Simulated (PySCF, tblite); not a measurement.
# C6H14BNO: geometry, infrared bands and NMR shifts

Wanted: the infrared bands and NMR shifts of C6H14BNO (`CC#[N+][BH2-]OCCCC`), by calculation.

Programs: tblite 0.8.0 and PySCF 2.14.0, with density-fitted response routines of our own. Each step states its level of theory. These are calculated values for one molecule in the gas phase, unless marked as measured. Atoms are numbered from 0 throughout.

## Step 1: The starting structure

23 atoms, charge 0, multiplicity 1; geometry from: force field or distance geometry start.

Bonds of the start (Å): C0–C1 1.46, C1–N2 1.19, N2–B3 1.47, B3–O4 1.46, O4–C5 1.39, C5–C6 1.51, C6–C7 1.51, C7–C8 1.50, C0–H9 1.14, C0–H10 1.12, C0–H11 1.09, B3–H12 1.23, B3–H13 1.19, C5–H14 1.11, C5–H15 1.11, C6–H16 1.13, C6–H17 1.13, C7–H18 1.11, C7–H19 1.12, C8–H20 1.13, C8–H21 1.13, C8–H22 1.11.

## Step 2: Optimising the geometry with GFN2-xTB

Job settings and geometry (Å):

```
{"job": {"kind": "relax", "xc": "GFN2-xTB", "basis": "xTB"}, "charge": 0, "multiplicity": 1}
C     -3.528600     1.611800    -0.376600
C     -2.737900     0.423800    -0.077500
N     -2.097900    -0.541900     0.177300
B     -1.319700    -1.754700     0.492100
O      0.064100    -1.583400     0.043500
C      0.825400    -0.970700     1.037300
C      2.225400    -0.819800     0.484900
C      2.304900     0.026000    -0.762100
C      1.797500     1.414500    -0.507400
H     -4.579600     1.483100     0.039300
H     -3.074500     2.520000     0.100000
H     -3.522100     1.734400    -1.460800
H     -1.344900    -1.990300     1.699300
H     -1.788400    -2.697800    -0.052800
H      0.845100    -1.613100     1.938900
H      0.340300    -0.004600     1.301000
H      2.676300    -1.835500     0.302900
H      2.855100    -0.315700     1.272400
H      3.360600     0.023200    -1.109200
H      1.681700    -0.467700    -1.549800
H      2.544800     1.983700     0.115300
H      1.685800     1.938300    -1.497100
H      0.782000     1.463500    -0.054900
```

On the command line:

```
$ OMP_NUM_THREADS=1 python probes_run.py task.json out
```

This one command runs all jobs of the session in turn.

The log of the run:

```text
step      E/eV     max force
  0    -766.88052    4.244
  1    -766.81327   11.703
  2    -767.21264    1.166
  3    -767.26968    0.650
  4    -767.31913    0.422
  5    -767.34412    0.602
  6    -767.36600    0.417
  7    -767.38048    0.245
  8    -767.38969    0.233
  9    -767.39725    0.231
 10    -767.40539    0.210
 11    -767.41331    0.176
 12    -767.41901    0.152
 13    -767.42255    0.134
 14    -767.42551    0.114
 15    -767.42828    0.117
 16    -767.43060    0.092
 17    -767.43278    0.115
 18    -767.43510    0.132
 19    -767.43746    0.112
 20    -767.43959    0.090
 21    -767.44142    0.083
 22    -767.44307    0.076
 23    -767.44455    0.099
 24    -767.44575    0.083
 25    -767.44673    0.063
 26    -767.44768    0.063
 27    -767.44858    0.069
 28    -767.44935    0.076
 29    -767.45001    0.065
 30    -767.45076    0.071
 31    -767.45175    0.090
 32    -767.45296    0.118
 33    -767.45409    0.100
 34    -767.45503    0.073
 35    -767.45594    0.077
 36    -767.45690    0.088
 37    -767.45778    0.093
 38    -767.45841    0.057
 39    -767.45884    0.040
 40    -767.45921    0.047
 41    -767.45961    0.060
 42    -767.46002    0.051
 43    -767.46038    0.043
 44    -767.46070    0.037
 45    -767.46107    0.054
 46    -767.46150    0.068
 47    -767.46201    0.058
 48    -767.46253    0.047
 49    -767.46304    0.051
 50    -767.46359    0.061
 51    -767.46428    0.066
 52    -767.46516    0.069
 53    -767.46612    0.073
 54    -767.46702    0.068
 55    -767.46780    0.067
 56    -767.46863    0.070
 57    -767.46967    0.078
 58    -767.47086    0.076
 59    -767.47205    0.080
 60    -767.47319    0.074
 61    -767.47429    0.076
 62    -767.47533    0.085
 63    -767.47615    0.060
 64    -767.47667    0.090
 65    -767.47717    0.044
 66    -767.47760    0.031
 67    -767.47801    0.042
 68    -767.47852    0.048
 69    -767.47886    0.038
 70    -767.47913    0.032
 71    -767.47938    0.028
 72    -767.47965    0.039
 73    -767.47992    0.036
 74    -767.48014    0.035
 75    -767.48032    0.034
 76    -767.48053    0.032
 77    -767.48077    0.042
 78    -767.48099    0.037
 79    -767.48119    0.027
 80    -767.48141    0.032
 81    -767.48170    0.041
 82    -767.48204    0.045
 83    -767.48238    0.041
 84    -767.48271    0.049
 85    -767.48311    0.052
 86    -767.48367    0.061
 87    -767.48437    0.071
 88    -767.48509    0.065
 89    -767.48570    0.054
 90    -767.48620    0.052
 91    -767.48667    0.048
 92    -767.48719    0.046
 93    -767.48767    0.045
 94    -767.48804    0.044
 95    -767.48832    0.041
 96    -767.48859    0.042
 97    -767.48890    0.058
 98    -767.48925    0.051
 99    -767.48958    0.032
100    -767.48981    0.027
101    -767.48996    0.026
102    -767.49026    0.041
103    -767.49059    0.050
104    -767.49097    0.061
105    -767.49128    0.120
106    -767.49159    0.120
107    -767.49194    0.042
108    -767.49222    0.034
109    -767.49232    0.027
110    -767.49245    0.019
111    -767.49251    0.019
112    -767.49258    0.017
113    -767.49263    0.014
114    -767.49269    0.016
115    -767.49275    0.017
116    -767.49280    0.016
117    -767.49283    0.012
118    -767.49286    0.011
119    -767.49290    0.012
120    -767.49294    0.017
121    -767.49298    0.016
122    -767.49302    0.016
123    -767.49307    0.019
124    -767.49315    0.023
125    -767.49327    0.025
126    -767.49341    0.026
127    -767.49358    0.029
128    -767.49377    0.031
129    -767.49404    0.036
130    -767.49443    0.050
131    -767.49488    0.055
132    -767.49530    0.044
133    -767.49561    0.030
134    -767.49578    0.033
135    -767.49587    0.023
136    -767.49596    0.023
137    -767.49600    0.013
138    -767.49604    0.010
139    -767.49606    0.009
```

Hardware: 1 thread of Intel Xeon at 2.50GHz, shared host.

The steps of the relaxation: (not every step is listed) (the energy doesn't fall at every step)

```csv
step,energy from step 0 (eV),largest force (eV/Å)
0,0.0000,4.2441
1,0.0673,11.7025
2,-0.3321,1.1663
3,-0.3892,0.6499
4,-0.4386,0.4222
5,-0.4636,0.6018
6,-0.4855,0.4173
7,-0.5000,0.2447
8,-0.5092,0.2331
20,-0.5591,0.0899
32,-0.5724,0.1183
44,-0.5802,0.0374
56,-0.5881,0.0699
68,-0.5980,0.0478
80,-0.6009,0.0316
92,-0.6067,0.0455
104,-0.6104,0.0608
116,-0.6123,0.0164
128,-0.6132,0.0309
134,-0.6153,0.0334
135,-0.6153,0.0229
136,-0.6154,0.0231
137,-0.6155,0.0128
138,-0.6155,0.0100
139,-0.6155,0.0093
```

Distances of close pairs at the start and the end, largest changes first:

```csv
bond,before (Å),after (Å),change (Å)
N2–B3,1.475,1.581,+0.106
C0–H9,1.138,1.090,-0.047
C8–H20,1.127,1.089,-0.038
C1–N2,1.186,1.148,-0.038
C8–H21,1.125,1.088,-0.037
C6–H16,1.126,1.091,-0.035
C6–H17,1.127,1.092,-0.035
B3–H12,1.230,1.196,-0.034
```

The end geometry stands in the next job.

## Step 3: Harmonic vibrations with GFN2-xTB

Job settings and geometry (Å):

```
{"job": {"kind": "ir", "xc": "GFN2-xTB", "basis": "xTB"}, "charge": 0, "multiplicity": 1}
C     -2.931288     1.502585    -0.320353
C     -2.590711     0.160635     0.037973
N     -2.348734    -0.927937     0.311864
B     -1.398553    -2.166134     0.561687
O     -0.108577    -1.684964     0.172521
C      0.608277    -0.876532     1.053419
C      2.018069    -0.644261     0.504454
C      2.006721     0.133603    -0.812427
C      1.820629     1.633271    -0.611987
H     -3.995482     1.668237    -0.151579
H     -2.358908     2.204606     0.285972
H     -2.702861     1.667039    -1.373580
H     -1.561588    -2.399969     1.723006
H     -1.790194    -2.984631    -0.199171
H      0.672679    -1.348623     2.047751
H      0.096238     0.094465     1.191221
H      2.468939    -1.623415     0.337549
H      2.612000    -0.113280     1.251581
H      2.948553    -0.035303    -1.339070
H      1.200696    -0.265555    -1.429989
H      2.657081     2.048330    -0.052463
H      1.765691     2.142806    -1.571995
H      0.906571     1.842010    -0.060431
```

The log of the run:

```text
mode    cm-1     km/mol
  1     -34.3      0.74
  2      -1.0      3.53
  3      27.3      2.78
  4      55.6      3.14
  5      93.3      4.93
  6     125.3      1.40
  7     161.5      6.16
  8     217.4      0.27
  9     242.3      2.15
 10     291.6      5.70
 11     319.8      3.25
 12     345.5      1.00
 13     384.1     14.62
 14     398.3      6.92
 15     453.6     18.79
 16     525.1     18.20
 17     778.6     24.40
 18     822.7      1.76
 19     843.7     12.92
 20     884.8     37.48
 21     920.8     39.56
 22     956.8     48.92
 23     988.6     12.83
 24     995.3     12.33
 25     997.3     11.15
 26    1001.3      7.97
 27    1010.4      3.39
 28    1049.6    260.33
 29    1062.9     33.58
 30    1127.2     17.46
 31    1140.6     22.58
 32    1150.4     45.73
 33    1173.4     63.30
 34    1210.8      4.55
 35    1239.7      2.79
 36    1279.1      2.23
 37    1336.2      9.05
 38    1353.6      1.35
 39    1357.5     15.90
 40    1363.7     30.56
 41    1409.2     15.35
 42    1410.0     16.18
 43    1410.3      3.39
 44    1468.4      0.77
 45    1489.0      0.76
 46    1499.1      3.36
 47    1509.4      1.22
 48    1510.9      1.86
 49    2363.8     65.30
 50    2395.1    185.99
 51    2511.3    180.69
 52    2768.0     87.22
 53    2838.4     90.20
 54    2968.7     41.09
 55    2971.6     43.67
 56    2995.8     31.72
 57    2998.1     29.88
 58    3008.0      0.49
 59    3009.1      1.85
 60    3013.3      0.83
 61    3023.2     70.14
 62    3024.6     69.73
 63    3032.5     33.38
```

Hardware: 1 thread of Intel Xeon at 2.50GHz, shared host.

The strongest bands and the atoms that carry them (share of the mass-weighted mode):

```csv
cm⁻¹,km/mol,atoms
1050,260.3,"H12 18 %, N2 14 %, H13 14 %, C0 13 %"
2364,65.3,"C1 56 %, N2 34 %"
2395,186.0,H12 85 %
2511,180.7,H13 93 %
2768,87.2,"H15 81 %, H14 11 %"
2838,90.2,"H14 83 %, H15 12 %"
3023,70.1,"H20 68 %, H22 16 %"
3025,69.7,"H21 63 %, H22 25 %"
```

## Step 4: NMR shieldings: PBE0/pcSseg-1

Settings changed since step 3:

```diff
@@ -1,2 +1,2 @@
-{"job": {"kind": "ir", "xc": "GFN2-xTB", "basis": "xTB"}, "charge": 0, "multiplicity": 1}
+{"job": {"kind": "nmr", "xc": "PBE0", "basis": "pcSseg-1"}, "charge": 0, "multiplicity": 1}
 C     -2.931288     1.502585    -0.320353
```

Method: GIAO PBE0/pcSseg-1 NMR shielding, non-relativistic, gas phase.

The log of the run:

```text
coarse grid: 18432 points
cycle   1  E = -391.1600487073  dE =  1.019e+00  |g| = 7.962e-01  |ddm| = 4.021e+00
cycle   2  E = -390.5856256069  dE =  5.744e-01  |g| = 1.790e+00  |ddm| = 2.600e+00
cycle   3  E = -391.3024688302  dE = -7.168e-01  |g| = 1.950e-01  |ddm| = 2.057e+00
cycle   4  E = -391.3104027931  dE = -7.934e-03  |g| = 8.452e-02  |ddm| = 2.192e-01
cycle   5  E = -391.3120649073  dE = -1.662e-03  |g| = 1.824e-02  |ddm| = 7.668e-02
cycle   6  E = -391.3121263480  dE = -6.144e-05  |g| = 1.080e-02  |ddm| = 2.029e-02
cycle   7  E = -391.3121482114  dE = -2.186e-05  |g| = 3.301e-03  |ddm| = 7.118e-03
cycle   8  E = -391.3121504845  dE = -2.273e-06  |g| = 6.389e-04  |ddm| = 2.853e-03
final grid: 175864 points
cycle   9  E = -391.3742062563  dE = -5.831e-05  |g| = 1.060e-02  |ddm| = 3.375e-02
cycle  10  E = -391.3741945478  dE =  1.171e-05  |g| = 1.331e-02  |ddm| = 1.661e-02
cycle  11  E = -391.3742315887  dE = -3.704e-05  |g| = 2.003e-03  |ddm| = 9.869e-03
cycle  12  E = -391.3742323763  dE = -7.876e-07  |g| = 4.668e-04  |ddm| = 2.046e-03
cycle  13  E = -391.3742324098  dE = -3.348e-08  |g| = 2.521e-04  |ddm| = 3.818e-04
cycle  14  E = -391.3742324219  dE = -1.207e-08  |g| = 7.426e-05  |ddm| = 1.713e-04
cycle  15  E = -391.3742324231  dE = -1.204e-09  |g| = 9.411e-06  |ddm| = 6.061e-05
cycle  16  E = -391.3742324231  dE = -2.092e-11  |g| = 2.401e-06  |ddm| = 1.012e-05
converged SCF energy = -391.3742324231

GIAO shielding tensors (ppm)
atom      isotropic    diamagn.    paramagn.     s11        s22        s33       span
  0 C      185.041     249.893     -64.853    177.042    178.375    199.705     22.663
  1 C       60.543     272.184    -211.641    -32.290    -25.659    239.576    271.865
  2 N       20.871     337.979    -317.108   -147.853   -120.347    330.812    478.665
  3 B      111.047     189.013     -77.966     98.350    106.570    128.222     29.872
  4 O      266.649     401.256    -134.607    178.132    282.445    339.369    161.237
  5 C      120.290     247.795    -127.505     86.355    112.722    161.791     75.436
  6 C      149.950     249.216     -99.266    140.007    149.645    160.197     20.189
  7 C      167.015     248.425     -81.410    158.536    168.503    174.005     15.468
  8 C      172.435     249.865     -77.430    156.943    173.761    186.601     29.658
  9 H       29.301      23.371       5.929     24.245     26.714     36.942     12.697
 10 H       29.137      30.924      -1.787     24.253     27.922     35.236     10.984
 11 H       29.211      29.557      -0.345     24.808     27.126     35.700     10.892
 12 H       28.869      30.405      -1.536     25.142     29.014     32.451      7.310
 13 H       28.700      30.130      -1.430     24.910     28.522     32.666      7.756
 14 H       28.099      31.642      -3.543     23.723     27.588     32.985      9.262
 15 H       28.111      36.806      -8.695     24.379     29.184     30.770      6.391
 16 H       29.603      31.161      -1.558     25.073     28.195     35.540     10.466
 17 H       30.698      32.120      -1.421     26.472     29.431     36.191      9.718
 18 H       30.356      30.672      -0.316     24.658     28.963     37.446     12.788
 19 H       29.785      33.940      -4.155     25.261     29.765     34.328      9.066
 20 H       31.020      30.594       0.426     26.952     28.382     37.727     10.775
 21 H       30.718      30.984      -0.266     26.654     27.673     37.826     11.172
 22 H       30.797      35.047      -4.250     25.771     30.831     35.790     10.018
```

It took 3.1 min on 1 thread of Intel Xeon at 2.50GHz, shared host; peak memory 1 GiB.

Shifts follow as δ = σ(reference) − σ, with reference shieldings (ppm) from runs at the same level and on the same kind of geometry: 1H TMS 31.72, 13C TMS 186.9, 15N NH3 267.7, 17O H2O 336.1, 11B BF3·OEt2 100.1. The references are single molecules in the gas phase, so shifts against H2O, NH3, PH3, H3PO4 or CFCl3 are not on the usual liquid scales and can be off by tens of ppm. Atoms listed in one row are averaged.

```csv
atoms,environment,σ (ppm),δ (ppm),δ scaled to CDCl3
C1,nitrilium-type carbon,60.5,126.4,121.4
C5,sp3 CH2 bonded to O,120.3,66.6,63.1
C6,sp3 CH2,149.9,37.0,34.2
C7,sp3 CH2,167.0,19.9,17.5
C8,methyl carbon,172.4,14.5,12.2
C0,methyl carbon α to a nitrile,185.0,1.9,-0.1
"H14, H15",hydrogen on an sp3 CH2 bonded to O,28.11,3.61,3.51
"H12, H13","hydrogen on a boron bonded to N, O",28.78,2.93,–
"H9, H10, H11",hydrogen on a methyl carbon α to a nitrile,29.22,2.50,2.46
"H18, H19",hydrogen on an sp3 CH2,30.07,1.65,1.66
"H16, H17",hydrogen on an sp3 CH2,30.15,1.57,1.58
"H20, H21, H22",hydrogen on a methyl carbon,30.85,0.87,0.93
N2,donor nitrogen of a Lewis adduct,20.9,246.9,–
B3,"boron bonded to N, O, 2 H",111.0,-11.0,–
O4,"oxygen bonded to C, B",266.6,69.4,–
```

The scaled column applies a straight-line fit of computed shieldings to shifts measured in CDCl3 (root-mean-square error 0.16 ppm for H, 1.9 ppm for C).

The run also stored atomic charges by several schemes (e):

```csv
atoms,Mulliken,IAO,Hirshfeld,ESP fit
C0,-0.20,-0.46,-0.06,-0.61
C1,0.20,0.24,0.18,0.52
N2,-0.33,-0.01,-0.01,-0.27
B3,0.33,-0.04,0.02,0.24
O4,-0.56,-0.46,-0.20,-0.42
C5,0.07,-0.03,0.00,0.27
C6,-0.22,-0.26,-0.07,-0.36
C7,-0.27,-0.25,-0.07,0.33
C8,-0.28,-0.41,-0.12,-0.29
```

Mayer bond orders: C0–C1 1.06, C1–N2 2.67, N2–B3 0.55, B3–O4 0.93, O4–C5 0.94, C5–C6 1.04, C6–C7 1.03, C7–C8 1.05.

The fields below are evaluated on a grid from the run's orbitals.

Frontier orbitals at PBE0/pcSseg-1, with the share of their density that lies nearest to each atom:

```csv
orbital,energy (eV),lies on
HOMO,-6.80,"O4 60 %; H12, H14, H15 about 9 % each"
LUMO,-0.75,C1 40 %; N2 31 %; H9 11 %
```

ELF in a plane through or near 7 of the atoms.

Values, 10 rows by 14 columns:
```
0.00 0.00 0.00 0.00 0.00 0.00 0.00 0.00 0.00 0.00 0.00 0.00 0.00 0.00
0.00 0.00 0.00 0.00 0.00 0.00 0.00 0.00 0.11 0.08 0.00 0.00 0.00 0.00
0.00 0.00 0.00 0.00 0.14 0.01 0.01 0.06 0.85 0.85 0.03 0.00 0.00 0.00
0.00 0.00 0.00 0.31 0.99 0.51 0.24 0.65 0.24 0.32 0.11 0.01 0.00 0.00
0.00 0.00 0.00 0.04 0.57 0.16 0.53 0.38 0.09 0.31 0.74 0.21 0.00 0.00
0.00 0.00 0.00 0.03 0.39 0.61 0.02 0.03 0.14 0.24 0.59 0.06 0.00 0.00
0.00 0.00 0.00 0.07 0.66 0.21 0.88 0.04 0.02 0.49 0.27 0.99 0.62 0.00
0.00 0.00 0.00 0.10 0.39 0.76 0.29 0.01 0.02 0.34 0.32 0.82 0.10 0.00
0.00 0.00 0.00 0.00 0.06 0.22 0.02 0.00 0.00 0.01 0.01 0.00 0.00 0.00
0.00 0.00 0.00 0.00 0.00 0.00 0.00 0.00 0.00 0.00 0.00 0.00 0.00 0.00
```
The map spans 13.1 Å across and 10.8 Å up, centred on the molecule. Atoms in the plane (x, y in Å): C0 (2.9, -1.6), C1 (2.6, -0.2), N2 (2.4, 0.9), C6 (-2.0, 0.8), C8 (-1.9, -1.7), H9 (4.0, -1.8), H16 (-2.4, 1.7).

On the surface of density 0.002 e/bohr³ the electrostatic potential runs from -2.11 V near O4 to 1.96 V near H9.

## Step 5: Summary of results

| quantity | value |
| --- | --- |
| strongest single infrared mode (GFN2-xTB) | 1050 cm⁻¹, 260 km/mol |
| zero-point energy (GFN2-xTB) | 120.5 kcal/mol |
| 13C shifts against TMS (PBE0/pcSseg-1) | 126.4, 66.6, 37.0, 19.9, 14.5, 1.9 ppm |
| 1H shifts against TMS (PBE0/pcSseg-1, means over atoms taken as alike) | 3.61, 2.93, 2.50, 1.65, 1.57, 0.87 ppm |
| 15N shifts against NH3 (PBE0/pcSseg-1) | 246.9 ppm |
| 11B shifts against BF3·OEt2 (PBE0/pcSseg-1) | -11.0 ppm |
| 17O shifts against H2O (PBE0/pcSseg-1) | 69.4 ppm |
| surface potential, least and greatest | -2.11 V and 1.96 V |

**Reading.** Over 139 steps the energy fell by 0.616 eV; of the close pairs, N2–B3 changed most, 1.475 to 1.581 Å. The lowest mode is imaginary (34i cm⁻¹), so the xTB geometry is not a minimum. The strongest single mode, at 1050 cm⁻¹, has its largest shares on H12, N2, H13 and C0 (the list is cut at 4 atoms). Unscaled tight-binding wavenumbers are off by several per cent, some by more. Its intensities can rank the bands wrongly. The most deshielded hydrogen is H14, H15 (mean) (hydrogen on an sp3 CH2 bonded to O), at 3.61 ppm: its carbon carries O, which withdraws density. At PBE0/pcSseg-1: Shielding is most anisotropic at N2 (span 479 ppm, paramagnetic term -317 ppm). At PBE0/pcSseg-1, counted by nearest atom on the grid, the HOMO lies on O4 60 %; H12, H14, H15 about 9 % each, the LUMO on C1 40 %; N2 31 %.
